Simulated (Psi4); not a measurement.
# PBE/aug-cc-pVDZ run of GeSiH6O (SMILES [SiH3][O][GeH3])

Aim: the vertical ionisation energy of GeSiH6O at PBE/aug-cc-pVDZ, from 2 runs. 

Program for the calculation: Psi4 1.11.

### Step 1. The structure to begin with

The species is GeSiH6O (9 atoms), meant as a singlet with charge 0. SMILES: `[SiH3][O][GeH3]`. Geometry: relaxed at PBE0-D4/def2-TZVP.

Bond lengths: Si1–O2 1.633 Å, O2–Ge3 1.776 Å, Si1–H4 1.490 Å, Si1–H5 1.484 Å, Si1–H6 1.490 Å, Ge3–H7 1.532 Å, Ge3–H8 1.538 Å, Ge3–H9 1.538 Å. Some angles: Si1–O2–Ge3 134.7°, O2–Si1–H4 111.0°, O2–Si1–H5 108.2°, O2–Si1–H6 111.0°, O2–Ge3–H7 105.5°, O2–Ge3–H8 108.4°, O2–Ge3–H9 108.4°, H4–Si1–H5 109.4°, H4–Si1–H6 107.8°, H5–Si1–H6 109.4°.

### Step 2. The energy at PBE/aug-cc-pVDZ

Contents of calc.dat:

```
memory 1.6 GB

molecule molecule1 {
  0 1
  Si    -1.29748596     1.95227606    -1.74119365
  O      1.12004067     0.38153570    -0.64137305
  Ge     1.53030022    -1.98326757     1.70396605
  H     -3.20781010     0.21391700    -2.86199022
  H     -0.37000838     3.71293389    -3.71652437
  H     -2.56171273     3.42191607     0.30103337
  H      4.36677913    -2.56171273     1.73287886
  H     -0.03552685    -4.30952043     0.94183950
  H      0.62228681    -0.91538333     4.24942714
  units au
  symmetry c1
}

set {
  basis aug-cc-pVDZ
  puream true
  scf_type pk
  dft_radial_points 99
  dft_spherical_points 590
}

energy('pbe')
```

Launch:

```
$ psi4 -i calc.dat -o calc.out -n 1
```

calc.out:

```text
[...]
  Running in c1 symmetry.
[...]
  Nuclear repulsion =  267.000615602578193
[...]
  Multiplicity = 1
[...]
  Nalpha       = 30
  Nbeta        = 30
[...]
    Number of basis functions: 140
[...]
   @RKS iter   1: -2443.81963236082220   -2.49291e+00   1.01746e-02 ADIIS/DIIS
[...]
   @RKS iter   9: -2444.76444199074513   -6.10721e-08   4.99960e-07 DIIS
[...]
    Orbital Energies [Eh]
    ---------------------
    Doubly Occupied:
       1A   -397.122940     2A    -65.449653     3A    -49.230407
       4A    -43.845250     5A    -43.844569     6A    -43.844557
       7A    -18.769225     8A     -6.016737     9A     -5.077733
      10A     -4.233481    11A     -4.229827    12A     -4.229815
      13A     -3.491144    14A     -3.488015    15A     -3.488010
      16A     -1.139206    17A     -1.132724    18A     -1.132696
      19A     -1.129997    20A     -1.129828    21A     -0.893470
      22A     -0.539858    23A     -0.467737    24A     -0.375576
      25A     -0.356052    26A     -0.353149    27A     -0.308503
      28A     -0.308353    29A     -0.267909    30A     -0.255793
[...]
  @RKS Final Energy: -2444.76444199074513
   => Energetics <=
    Nuclear Repulsion Energy =            267.0006156025781934
    One-Electron Energy =               -3933.8503190539718162
    Two-Electron Energy =                1332.2675297127095746
    DFT Exchange-Correlation Energy =    -110.1822682520611068
    Empirical Dispersion Energy =           0.0000000000000000
    VV10 Nonlocal Energy =                  0.0000000000000000
    Total Energy =                      -2444.7644419907451265
[...]
 Multipole Moments:
 ------------------------------------------------------------------------------------
     Multipole            Electronic (a.u.)      Nuclear  (a.u.)        Total (a.u.)
 ------------------------------------------------------------------------------------
 L = 1.  Multiply by 2.5417464519 to convert [e a0] to [Debye]
 Dipole X            :          6.7316835           -6.7048542            0.0268292
 Dipole Y            :         -8.5982093            8.2723423           -0.3258670
 Dipole Z            :          7.4083461           -7.0784929            0.3298532
 Magnitude           :                                                    0.4644483
[...]
```

It took 32 s on 1 thread of AMD EPYC 9R45 (Zen 5), shared host; peak memory 1.3 GiB.

### Step 3. The doublet cation

Contents of input.inp:

```
memory 1600 MB

molecule {
  1 2
  Si    -1.29748596     1.95227606    -1.74119365
  O      1.12004067     0.38153570    -0.64137305
  Ge     1.53030022    -1.98326757     1.70396605
  H     -3.20781010     0.21391700    -2.86199022
  H     -0.37000838     3.71293389    -3.71652437
  H     -2.56171273     3.42191607     0.30103337
  H      4.36677913    -2.56171273     1.73287886
  H     -0.03552685    -4.30952043     0.94183950
  H      0.62228681    -0.91538333     4.24942714
  units bohr
  symmetry c1
}

set basis aug-cc-pVDZ
set reference uks
set puream true
set scf_type pk
set dft_radial_points 99
set dft_spherical_points 590
set maxiter 100

result = energy("pbe")
```

Launch:

```
$ psi4 -i input.inp -o input.out -n 1
```

input.out:

```text
[...]
  Running in c1 symmetry.
[...]
  Nuclear repulsion =  267.000615602578193
[...]
  Multiplicity = 2
[...]
  Nalpha       = 30
  Nbeta        = 29
[...]
    Number of basis functions: 140
[...]
   @UKS iter   1: -2443.58191523771893   -2.25519e+00   9.62812e-03 DIIS/ADIIS
[...]
   @UKS iter  13: -2444.39692267114015   -6.37642e-08   7.32121e-07 DIIS
[...]
   @S^2 Observed:                7.538138095E-01
[...]
    Orbital Energies [Eh]
    ---------------------
    Alpha Occupied:
       1A   -397.335271     2A    -65.673841     3A    -49.443145
       4A    -44.058290     5A    -44.057544     6A    -44.056657
       7A    -19.050730     8A     -6.229111     9A     -5.303680
      10A     -4.447055    11A     -4.442920    12A     -4.440110
      13A     -3.717532    14A     -3.714973    15A     -3.712113
      16A     -1.354032    17A     -1.346863    18A     -1.344170
      19A     -1.341364    20A     -1.341274    21A     -1.162035
      22A     -0.768448    23A     -0.690572    24A     -0.611687
      25A     -0.609873    26A     -0.583471    27A     -0.532858
      28A     -0.508947    29A     -0.504636    30A     -0.489924
    Alpha Virtual:
[...]
  @UKS Final Energy: -2444.39692267114015
   => Energetics <=
    Nuclear Repulsion Energy =            267.0006156025781934
    One-Electron Energy =               -3920.5329905191292710
    Two-Electron Energy =                1318.9972325639198516
    DFT Exchange-Correlation Energy =    -109.8617803185091475
    Empirical Dispersion Energy =           0.0000000000000000
    VV10 Nonlocal Energy =                  0.0000000000000000
    Total Energy =                      -2444.3969226711401461
  UHF NO Occupations:
  HONO-2 :   28  A 1.9995878
  HONO-1 :   29  A 1.9992681
[...]
 Multipole Moments:
 ------------------------------------------------------------------------------------
     Multipole            Electronic (a.u.)      Nuclear  (a.u.)        Total (a.u.)
 ------------------------------------------------------------------------------------
 L = 1.  Multiply by 2.5417464519 to convert [e a0] to [Debye]
 Dipole X            :          5.7069500           -6.7048542           -0.9979043
 Dipole Y            :         -7.8259634            8.2723423            0.4463789
 Dipole Z            :          6.8155414           -7.0784929           -0.2629515
 Magnitude           :                                                    1.1243712
[...]
```

It took 54 s on 1 thread of AMD EPYC 9R45 (Zen 5), shared host; peak memory 1.3 GiB.

### Step 4. Outcome

At PBE/aug-cc-pVDZ:

| quantity | value |
| --- | --- |
| singlet GeSiH6O: total energy | -2444.76444 Eh |
| singlet GeSiH6O: dipole moment | 1.18 D |
| singlet GeSiH6O: HOMO energy | -6.96 eV |
| singlet GeSiH6O: LUMO energy | -1.31 eV |
| singlet GeSiH6O: HOMO–LUMO gap | 5.65 eV |
| doublet cation: total energy | -2444.39692 Eh |
| doublet cation: HOMO energy (highest over α and β) | -13.11 eV |
| doublet cation: LUMO energy (lowest over α and β) | -12.99 eV |
| doublet cation: ⟨S²⟩ | 0.754 |
| vertical ionisation energy (to the doublet cation) | 10.001 eV |

The vertical ionisation energy comes to 10.00 eV (231 kcal/mol). The negative HOMO energy of the first species, 6.96 eV, lies 3.04 eV below that difference.
